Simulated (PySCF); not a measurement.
# From one method to the next for KS

What do other methods print for KS?

Method: method and basis as typed in the scripts; program: PySCF 2.14.0.

1 further run of the same task is left out (it didn't finish).

## (1) The starting structure

KS: 2 atoms, charge 0, spin multiplicity 2.

Bond lengths: K1–S2 2.861 Å.

## (2) The base run

The input, input.py:

```python
from pyscf import gto, scf
from pyscf.prop.polarizability import uhf as pol

mol = gto.M(
    atom='K 0 0 0; S 0 0 2.861',
    basis='def2-svp',
    charge=0,
    spin=1,
    verbose=3,
)
mf = scf.UHF(mol)
mf.kernel()
print('polarizability (a.u.)')
print(pol.Polarizability(mf).polarizability().round(4))
mf.dip_moment()
print('orbital energies (hartree):', [e[max(0, n-3):n+3].round(4) for e, n in zip(mf.mo_energy, mol.nelec)])
```

Command:

```sh
$ OMP_NUM_THREADS=1 python input.py
```

The log of the run:

```text
WARN: HOMO -0.303064837789713 >= LUMO -0.303064837789713

converged SCF energy = -996.496083742961  <S^2> = 0.75680722  2S+1 = 2.0067957
polarizability (a.u.)
[[29.506   0.1159 -0.    ]
 [ 0.1159 23.8748  0.    ]
 [-0.      0.     41.4566]]
Dipole moment(X, Y, Z, Debye): -0.00000,  0.00000, -10.68743
orbital energies (hartree): [array([-0.3258, -0.2727, -0.2629, -0.0067,  0.0613,  0.0701]), array([-0.6832, -0.2501, -0.2402, -0.0066,  0.0607,  0.0615])]
```

Run time: 0.56 s. Hardware: 1 thread of AMD EPYC 9R45, shared host; peak memory 0.11 GiB.

Base result: E(SCF) = -996.496084 Eh, ⟨S²⟩ = 0.757, μ = 10.69 D, α(xx, yy, zz) = 29.5, 23.9, 41.5 bohr³.

The bond length is a typed value, not an optimised one.

## (3) Frequency run

Edit 1 changes step after the SCF: polarizability → frequency.

The input, input.py:

```python
from pyscf import gto, scf
from pyscf.hessian import thermo

mol = gto.M(
    atom='K 0 0 0; S 0 0 2.861',
    basis='def2-svp',
    charge=0,
    spin=1,
    verbose=3,
)
mf = scf.UHF(mol)
mf.kernel()
hess = mf.Hessian().kernel()
print('wavenumber (cm^-1) =', thermo.harmonic_analysis(mol, hess)['freq_wavenumber'].round(1))
mf.dip_moment()
print('orbital energies (hartree):', [e[max(0, n-3):n+3].round(4) for e, n in zip(mf.mo_energy, mol.nelec)])
```

Command:

```sh
$ OMP_NUM_THREADS=1 python input.py
```

The log of the run:

```text
WARN: HOMO -0.303064837789713 >= LUMO -0.303064837789713

converged SCF energy = -996.496083742961  <S^2> = 0.75680722  2S+1 = 2.0067957
wavenumber (cm^-1) = [262.8]
Dipole moment(X, Y, Z, Debye): -0.00000,  0.00000, -10.68743
orbital energies (hartree): [array([-0.3258, -0.2727, -0.2629, -0.0067,  0.0613,  0.0701]), array([-0.6832, -0.2501, -0.2402, -0.0066,  0.0607,  0.0615])]
```

Wall time 2.7 s (1 thread of AMD EPYC 9R45, shared host).

This run: E(SCF) = -996.496084 Eh (no change), ⟨S²⟩ = 0.757, μ = 10.69 D, wavenumbers 263 cm⁻¹.

The bond length is a typed value, not an optimised one, so the wavenumber is not that of the minimum.

## (4) Mn15 (UKS)

Edit 2 changes functional: none (Hartree–Fock) → mn15; SCF type: UHF → UKS; step after the SCF: polarizability → analyze.

The input, input.py:

```python
from pyscf import gto, dft

mol = gto.M(
    atom='K 0 0 0; S 0 0 2.861',
    basis='def2-svp',
    charge=0,
    spin=1,
    verbose=3,
)
mf = dft.UKS(mol, xc='mn15')
mf.kernel()
mf.analyze()
print('orbital energies (hartree):', [e[max(0, n-3):n+3].round(4) for e, n in zip(mf.mo_energy, mol.nelec)])
```

Command:

```sh
$ OMP_NUM_THREADS=1 python input.py
```

The log of the run:

```text
converged SCF energy = -997.665472067271  <S^2> = 0.75343036  2S+1 = 2.0034274
**** MO energy ****
                             alpha | beta                alpha | beta
MO #1   energy= -128.438900211117  | -128.438901402321  occ= 1 | 1
MO #2   energy= -87.6440800257855  | -87.640361102485   occ= 1 | 1
MO #3   energy= -12.851903064101   | -12.8518838687491  occ= 1 | 1
MO #4   energy= -10.514242558695   | -10.5142144080804  occ= 1 | 1
MO #5   energy= -10.5140835495989  | -10.5140703339897  occ= 1 | 1
MO #6   energy= -10.5133219531882  | -10.5132942753305  occ= 1 | 1
MO #7   energy= -7.58000650951254  | -7.57732247675694  occ= 1 | 1
MO #8   energy= -5.78352419639231  | -5.77671523126581  occ= 1 | 1
MO #9   energy= -5.76488244394406  | -5.76349328427372  occ= 1 | 1
MO #10  energy= -5.76373255690427  | -5.76236745509993  occ= 1 | 1
MO #11  energy= -1.4340504078905   | -1.43414257256382  occ= 1 | 1
MO #12  energy= -0.82568546126647  | -0.825565890653037 occ= 1 | 1
MO #13  energy= -0.824569201271179 | -0.82471150262816  occ= 1 | 1
MO #14  energy= -0.819933067267889 | -0.820017104726943 occ= 1 | 1
MO #15  energy= -0.574748321413833 | -0.531817716513458 occ= 1 | 1
MO #16  energy= -0.216364823290716 | -0.178561034887639 occ= 1 | 1
MO #17  energy= -0.197713546730269 | -0.168944676401319 occ= 1 | 1
MO #18  energy= -0.18786943672131  | -0.0262050443633873 occ= 1 | 0
MO #19  energy= -0.0133017958077328 | -0.0142812364633979 occ= 0 | 0
MO #20  energy= 0.0507987543867205 | 0.0488832810841929 occ= 0 | 0
MO #21  energy= 0.0520743776017303 | 0.0513654326240821 occ= 0 | 0
MO #22  energy= 0.0536960863613735 | 0.0606722991757739 occ= 0 | 0
MO #23  energy= 0.0779030185902617 | 0.0802680314827656 occ= 0 | 0
MO #24  energy= 0.171490938356274  | 0.170552610671255  occ= 0 | 0
MO #25  energy= 0.17150354170644   | 0.171803941902435  occ= 0 | 0
MO #26  energy= 0.177458273599795  | 0.181560350747684  occ= 0 | 0
MO #27  energy= 0.182857250372501  | 0.186814287195405  occ= 0 | 0
MO #28  energy= 0.250909544802313  | 0.253387847964157  occ= 0 | 0
MO #29  energy= 0.580374268332624  | 0.585505640071706  occ= 0 | 0
MO #30  energy= 0.590856519396785  | 0.591700349359437  occ= 0 | 0
MO #31  energy= 0.590897992280021  | 0.592519353898855  occ= 0 | 0
MO #32  energy= 0.598440328912768  | 0.602061997885017  occ= 0 | 0
MO #33  energy= 0.601892468409692  | 0.602510712527016  occ= 0 | 0
MO #34  energy= 0.633090201551404  | 0.644543886495622  occ= 0 | 0
MO #35  energy= 0.776044084400405  | 0.824224007459229  occ= 0 | 0
MO #36  energy= 0.779348355989063  | 0.830751267074022  occ= 0 | 0
MO #37  energy= 0.796072361730364  | 0.84229464706012   occ= 0 | 0
MO #38  energy= 0.824686449590317  | 0.844225727613461  occ= 0 | 0
MO #39  energy= 0.829085144921887  | 0.875168061346865  occ= 0 | 0
MO #40  energy= 0.849489696049958  | 0.895617400183428  occ= 0 | 0
MO #41  energy= 0.898799275125792  | 0.921250274050018  occ= 0 | 0
MO #42  energy= 0.944095255617673  | 0.948617600291178  occ= 0 | 0

To work with the spin densities directly, `use mulliken_meta_spin()` only printing them here.

 ** Mulliken spin pop alpha/beta on meta-lowdin orthogonal AOs **
 ** Mulliken Spin Density (per atom)  **
spin density of  0 K =     -0.01215
spin density of  1 S =      1.01215
 ** Mulliken pop alpha/beta on meta-lowdin orthogonal AOs **
 ** Mulliken atomic charges   ( Nelec_alpha | Nelec_beta ) **
charge of  0K =      0.75860  (     9.11463      9.12678 )
charge of  1S =     -0.75860  (     8.88537      7.87322 )
Dipole moment(X, Y, Z, Debye):  0.00000, -0.00000, -10.01434
orbital energies (hartree): [array([-0.2164, -0.1977, -0.1879, -0.0133,  0.0508,  0.0521]), array([-0.5318, -0.1786, -0.1689, -0.0262, -0.0143,  0.0489])]
```

It took 1.8 s on 1 thread of AMD EPYC 9R45, shared host; peak memory 0.2 GiB.

This run: E(SCF) = -997.665472 Eh, ⟨S²⟩ = 0.753, μ = 10.01 D.

## (5) Pw91 (UKS)

Edit 3 changes functional: none (Hartree–Fock) → pw91; SCF type: UHF → UKS; step after the SCF: polarizability → analyze.

The input, input.py:

```python
from pyscf import gto, dft

mol = gto.M(
    atom='K 0 0 0; S 0 0 2.861',
    basis='def2-svp',
    charge=0,
    spin=1,
    verbose=3,
)
mf = dft.UKS(mol, xc='pw91')
mf.kernel()
mf.analyze()
print('orbital energies (hartree):', [e[max(0, n-3):n+3].round(4) for e, n in zip(mf.mo_energy, mol.nelec)])
```

Command:

```sh
$ OMP_NUM_THREADS=1 python input.py
```

The log of the run:

```text
converged SCF energy = -997.873625200548  <S^2> = 0.75423683  2S+1 = 2.0042324
**** MO energy ****
                             alpha | beta                alpha | beta
MO #1   energy= -128.862781718936  | -128.86279063027   occ= 1 | 1
MO #2   energy= -87.9733743005696  | -87.9692716957644  occ= 1 | 1
MO #3   energy= -12.9004519919607  | -12.900464943269   occ= 1 | 1
MO #4   energy= -10.3170293023783  | -10.3170192583137  occ= 1 | 1
MO #5   energy= -10.316849786317   | -10.3168763996496  occ= 1 | 1
MO #6   energy= -10.3163937994519  | -10.31639815475    occ= 1 | 1
MO #7   energy= -7.57667776790605  | -7.57233331641224  occ= 1 | 1
MO #8   energy= -5.61675320806931  | -5.60489627954578  occ= 1 | 1
MO #9   energy= -5.60139627890362  | -5.59861390224633  occ= 1 | 1
MO #10  energy= -5.59942502553144  | -5.59677215624628  occ= 1 | 1
MO #11  energy= -1.30134959003386  | -1.30138378125967  occ= 1 | 1
MO #12  energy= -0.70874313801092  | -0.708701709288146 occ= 1 | 1
MO #13  energy= -0.707541633009403 | -0.707707505537586 occ= 1 | 1
MO #14  energy= -0.703410929315748 | -0.703355220717419 occ= 1 | 1
MO #15  energy= -0.505916418756732 | -0.470200104674723 occ= 1 | 1
MO #16  energy= -0.175961911575785 | -0.132189790930821 occ= 1 | 1
MO #17  energy= -0.145527917947622 | -0.118718788438204 occ= 1 | 1
MO #18  energy= -0.131603172078966 | -0.109562411948697 occ= 1 | 0
MO #19  energy= -0.0741510583577606 | -0.0717215093717839 occ= 0 | 0
MO #20  energy= -0.00785445793806205 | -0.00375145912981282 occ= 0 | 0
MO #21  energy= -0.005277240050518 | -0.00353270152599791 occ= 0 | 0
MO #22  energy= 0.0106840181000688 | 0.0135421950280136 occ= 0 | 0
MO #23  energy= 0.0270006902119583 | 0.0279941039381671 occ= 0 | 0
MO #24  energy= 0.0990846897815731 | 0.100110798969657  occ= 0 | 0
MO #25  energy= 0.0991187204932797 | 0.100304868519     occ= 0 | 0
MO #26  energy= 0.111142281747879  | 0.118995403249161  occ= 0 | 0
MO #27  energy= 0.117712603121888  | 0.119667525850413  occ= 0 | 0
MO #28  energy= 0.174364317255376  | 0.179787320678144  occ= 0 | 0
MO #29  energy= 0.491301567381182  | 0.498344014139794  occ= 0 | 0
MO #30  energy= 0.503384172297114  | 0.504611833544407  occ= 0 | 0
MO #31  energy= 0.503394343968024  | 0.504642319449349  occ= 0 | 0
MO #32  energy= 0.509905560272605  | 0.51448794754872   occ= 0 | 0
MO #33  energy= 0.513851644171555  | 0.514918548037328  occ= 0 | 0
MO #34  energy= 0.535870334592124  | 0.549979798065263  occ= 0 | 0
MO #35  energy= 0.687141394111249  | 0.741637630000654  occ= 0 | 0
MO #36  energy= 0.694109503537193  | 0.741676114118582  occ= 0 | 0
MO #37  energy= 0.697915988762575  | 0.746701815536621  occ= 0 | 0
MO #38  energy= 0.732640822320351  | 0.747629746348098  occ= 0 | 0
MO #39  energy= 0.733316117097481  | 0.759098129034581  occ= 0 | 0
MO #40  energy= 0.774439039398078  | 0.81837319998866   occ= 0 | 0
MO #41  energy= 0.809029432346012  | 0.824016124311457  occ= 0 | 0
MO #42  energy= 0.853253294536808  | 0.867125779150443  occ= 0 | 0

To work with the spin densities directly, `use mulliken_meta_spin()` only printing them here.

 ** Mulliken spin pop alpha/beta on meta-lowdin orthogonal AOs **
 ** Mulliken Spin Density (per atom)  **
spin density of  0 K =     -0.02194
spin density of  1 S =      1.02194
 ** Mulliken pop alpha/beta on meta-lowdin orthogonal AOs **
 ** Mulliken atomic charges   ( Nelec_alpha | Nelec_beta ) **
charge of  0K =      0.68817  (     9.14494      9.16689 )
charge of  1S =     -0.68817  (     8.85506      7.83311 )
Dipole moment(X, Y, Z, Debye):  0.00000, -0.00000, -8.86491
orbital energies (hartree): [array([-0.176 , -0.1455, -0.1316, -0.0742, -0.0079, -0.0053]), array([-0.4702, -0.1322, -0.1187, -0.1096, -0.0717, -0.0038])]
```

Run time: 1.2 s. Hardware: 1 thread of AMD EPYC 9R45, shared host.

Outcome: E(SCF) = -997.873625 Eh, ⟨S²⟩ = 0.754, μ = 8.86 D.

## (6) NEVPT2 (ROHF)

Edit 4 changes step after the SCF: polarizability → nevpt2; SCF type: UHF → ROHF; active space: none → 5 electrons in 4 orbitals.

The input, input.py:

```python
from pyscf import gto, scf, mcscf, mrpt

mol = gto.M(
    atom='K 0 0 0; S 0 0 2.861',
    basis='def2-svp',
    charge=0,
    spin=1,
    verbose=3,
)
mf = scf.ROHF(mol)
mf.kernel()
mc = mcscf.CASSCF(mf, 4, 5)
mc.kernel()
mc.analyze()
mrpt.NEVPT(mc).kernel()
mf.dip_moment()
print('orbital energies (hartree):', mf.mo_energy[..., max(0, mol.nelec[1]-3):mol.nelec[0]+3].round(4))
```

Command:

```sh
$ OMP_NUM_THREADS=1 python input.py
```

The log of the run:

```text
converged SCF energy = -996.492708850908
CASSCF energy = -996.500266333212
CASCI E = -996.500266333212  E(CI) = -5.68684325461561  S^2 = 0.7500000
Sr    (-1)',   E = -0.01493930377417
Si    (+1)',   E = -0.00038469561744
Sijrs (0)  ,   E = -0.05549550482225
Sijr  (+1) ,   E = -0.00393273744025
Srsi  (-1) ,   E = -0.02516162978792
Srs   (-2) ,   E = -0.03561831536222
Sij   (+2) ,   E = -0.00023146297186
Sir   (0)' ,   E = -0.01410467229344
Nevpt2 Energy = -0.149868322069553
Dipole moment(X, Y, Z, Debye):  0.00000,  0.00000, -10.69852
orbital energies (hartree): [-0.7331 -0.2618 -0.2519 -0.0914 -0.0067  0.0614  0.0719]
```

Wall time 1 s (1 thread of AMD EPYC 9R45, shared host).

Result: E(SCF) = -996.492709 Eh (+0.0918 eV from the base), E(CAS) − E(SCF) = -0.00756 Eh, NEVPT2 = -0.14987 Eh, μ = 10.70 D (of the SCF density).

## (7) All runs together

| run | E(SCF) (hartree) | from base (eV) | gap, α spin (eV) | SCF dipole (D) | after the SCF |
| --- | --- | --- | --- | --- | --- |
| base | -996.496084 | 0 | 6.97 | 10.69 | mean α 31.6 bohr³ |
| frequency run | -996.496084 | 0.0000 | 6.97 | 10.69 | highest mode 263 cm⁻¹ |
| mn15 (UKS) | -997.665472 | not comparable | 4.75 | 10.01 | n/a |
| pw91 (UKS) | -997.873625 | not comparable | 1.56 | 8.86 | n/a |
| NEVPT2 (ROHF) | -996.492709 | +0.0918 | n/a | 10.70 | NEVPT2 correlation -4.284 eV (from the SCF energy, the CASSCF gain included) |

Wall time on 1 thread of AMD EPYC 9R45, shared host, start-up included: base 0.56 s; frequency run 2.7 s; mn15 (UKS) 1.8 s; pw91 (UKS) 1.2 s; NEVPT2 (ROHF) 1 s.

**Reading.** The α-spin gap between the frontier levels is 1.6 eV with pw91 (0 % exact exchange) and 4.8 eV with mn15 (44 %): exact exchange opens it. A lower total energy from another functional means nothing by itself.
